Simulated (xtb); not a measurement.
# C2H2FGe (SMILES C#[C][GeH][F]): GFN0-xTB

Aim: the electronic atomisation energy of C2H2FGe at GFN0-xTB, from 5 runs. 

The results are computed with xtb 6.7.1.

7 further runs of the same task are left out: 7 set aside as unsound or not needed.

## (1) The system as given

The species is C2H2FGe (6 atoms), meant as a doublet with charge 0. As SMILES, `C#[C][GeH][F]`. The coordinates come from a PBE0-D4/def2-TZVP relaxation.

Bond lengths: C1–C2 1.208 Å, C2–Ge3 1.890 Å, Ge3–F4 1.742 Å, C1–H5 1.066 Å, Ge3–H6 1.546 Å. Angles: C1–C2–Ge3 172.4°, C2–Ge3–F4 106.6°, C2–C1–H5 178.7°, C2–Ge3–H6 112.0°, F4–Ge3–H6 106.4°.

## (2) Energy and gradient at GFN0-xTB

input.xyz

```xyz
6

C     -0.25920     0.07450    -1.76900
C      0.00620     0.03460    -0.59140
Ge     0.66110    -0.02110     1.18040
F     -0.02180    -1.44240     1.91960
H     -0.51690     0.10700    -2.80330
H      0.17250     1.18340     2.01760
```

The run is started by

```console
$ xtb --grad --gfn 0 -c 0 -u 1 --json -P 1 -- input.xyz | tee xtb.out
```

What it wrote:

```text
* xtb version 6.7.1
[...]
          :  # basis functions                  26          :
[...]
          :  # electrons                        21          :
[...]
 Zeroth order Hamiltonian       ...        0 min,  0.000 sec ( 12.502%)
[...]
         ::                     SUMMARY                     ::
         :::::::::::::::::::::::::::::::::::::::::::::::::::::
         :: total energy             -11.157882198278 Eh    ::
         :: gradient norm              0.029218679930 Eh/a0 ::
         :: HOMO-LUMO gap              3.187782194472 eV    ::
         ::.................................................::
         :: H0 energy                -11.186339910539 Eh    ::
         :: repulsion energy           0.152994480172 Eh    ::
         :: electrostat energy        -0.123387292063 Eh    ::
         :: -> Gsolv                   0.000000000000 Eh    ::
         ::    -> Gsasa                0.000000000000 Eh    ::
         ::    -> Gshift               0.000000000000 Eh    ::
         :: dispersion energy         -0.001149475848 Eh    ::
         :: short-range corr.         -0.000000000000 Eh    ::
         :: add. restraining           0.000000000000 Eh    ::
         :: total charge              -0.000000000000 e     ::
         :::::::::::::::::::::::::::::::::::::::::::::::::::::
[...]
        11        1.0000           -0.3661588              -9.9637 (HOMO)
        12                         -0.2490100              -6.7759 (LUMO)
[...]
          | TOTAL ENERGY              -11.157882198278 Eh   |
          | GRADIENT NORM               0.029218679930 Eh/α |
          | HOMO-LUMO GAP               3.187782194472 eV   |
           -------------------------------------------------
[...]
```

Standard error:

```text
normal termination of xtb
```

Run time: 0.038 s. Hardware: 1 thread of Intel Xeon Platinum 8259CL at 2.50GHz (Skylake/Cascade Lake), shared host.

## (3) The C atom: the energy at GFN0-xTB

input.inp

```
$chrg 0
$spin 2
$end
```

start.xyz

```xyz
1
start
C      0.000000     0.000000     0.000000
```

Run the same way, it converges to -1.87986 Eh (log not shown).

## (4) The F atom: the energy at GFN0-xTB

detailed.inp

```
$chrg 0
$spin 1
$end
```

coord

```
$coord angs
     0.0000000     0.0000000     0.0000000  F
$end
```

Run the same way, it converges to -3.78100 Eh (log not shown).

## (5) The Ge atom: the energy at GFN0-xTB

coord

```
$coord
      0.000000000000      0.000000000000      0.000000000000  ge
$end
```

Run the same way, it converges to -1.82031 Eh (log not shown).

## (6) The H atom: the energy at GFN0-xTB

mol.coord

```
$coord
      0.000000000000      0.000000000000      0.000000000000  h
$end
```

Run the same way, it converges to -0.43814 Eh (log not shown).

## (7) What came out

At GFN0-xTB:

| quantity | value |
| --- | --- |
| molecule: total energy | -11.15788 Eh |
| molecule: dipole moment | 2.22 D |
| molecule: HOMO energy (partly filled) | -9.96 eV |
| molecule: LUMO energy | -6.78 eV |
| molecule: dispersion energy | -3.02 kJ/mol |
| molecule: largest force on an atom | 1.147 eV/Å |
| molecule: mean polarisability (D4 model) | 58.2 bohr³ |
| C atom: total energy | -1.87986 Eh |
| C atom: dipole moment | 0.00 D |
| C atom: HOMO energy (partly filled) | -9.80 eV |
| C atom: LUMO energy | -9.80 eV |
| C atom: mean polarisability (D4 model) | 12.3 bohr³ |
| F atom: total energy | -3.78100 Eh |
| F atom: dipole moment | 0.00 D |
| F atom: HOMO energy (partly filled) | -12.10 eV |
| F atom: mean polarisability (D4 model) | 3.6 bohr³ |
| Ge atom: total energy | -1.82031 Eh |
| Ge atom: dipole moment | 0.00 D |
| Ge atom: HOMO energy (partly filled) | -9.18 eV |
| Ge atom: LUMO energy | -9.18 eV |
| Ge atom: mean polarisability (D4 model) | 41.6 bohr³ |
| H atom: total energy | -0.43814 Eh |
| H atom: dipole moment | 0.00 D |
| H atom: HOMO energy (partly filled) | -11.92 eV |
| H atom: mean polarisability (D4 model) | 5.0 bohr³ |
| electronic atomisation energy | 25.050 eV |

What this shows: The method runs without spin polarisation, so open shells lack the exchange term that lowers high spin: such energies come out too high. The largest force (molecule) is 1.15 eV/Å: the shape isn't a stationary point for this species at this level. Taking the molecule apart into free atoms costs 25.05 eV (578 kcal/mol), before zero-point energy and without spin-orbit coupling. Tight-binding and semi-empirical models aren't fitted to free atoms, so this value can be far from the true one.
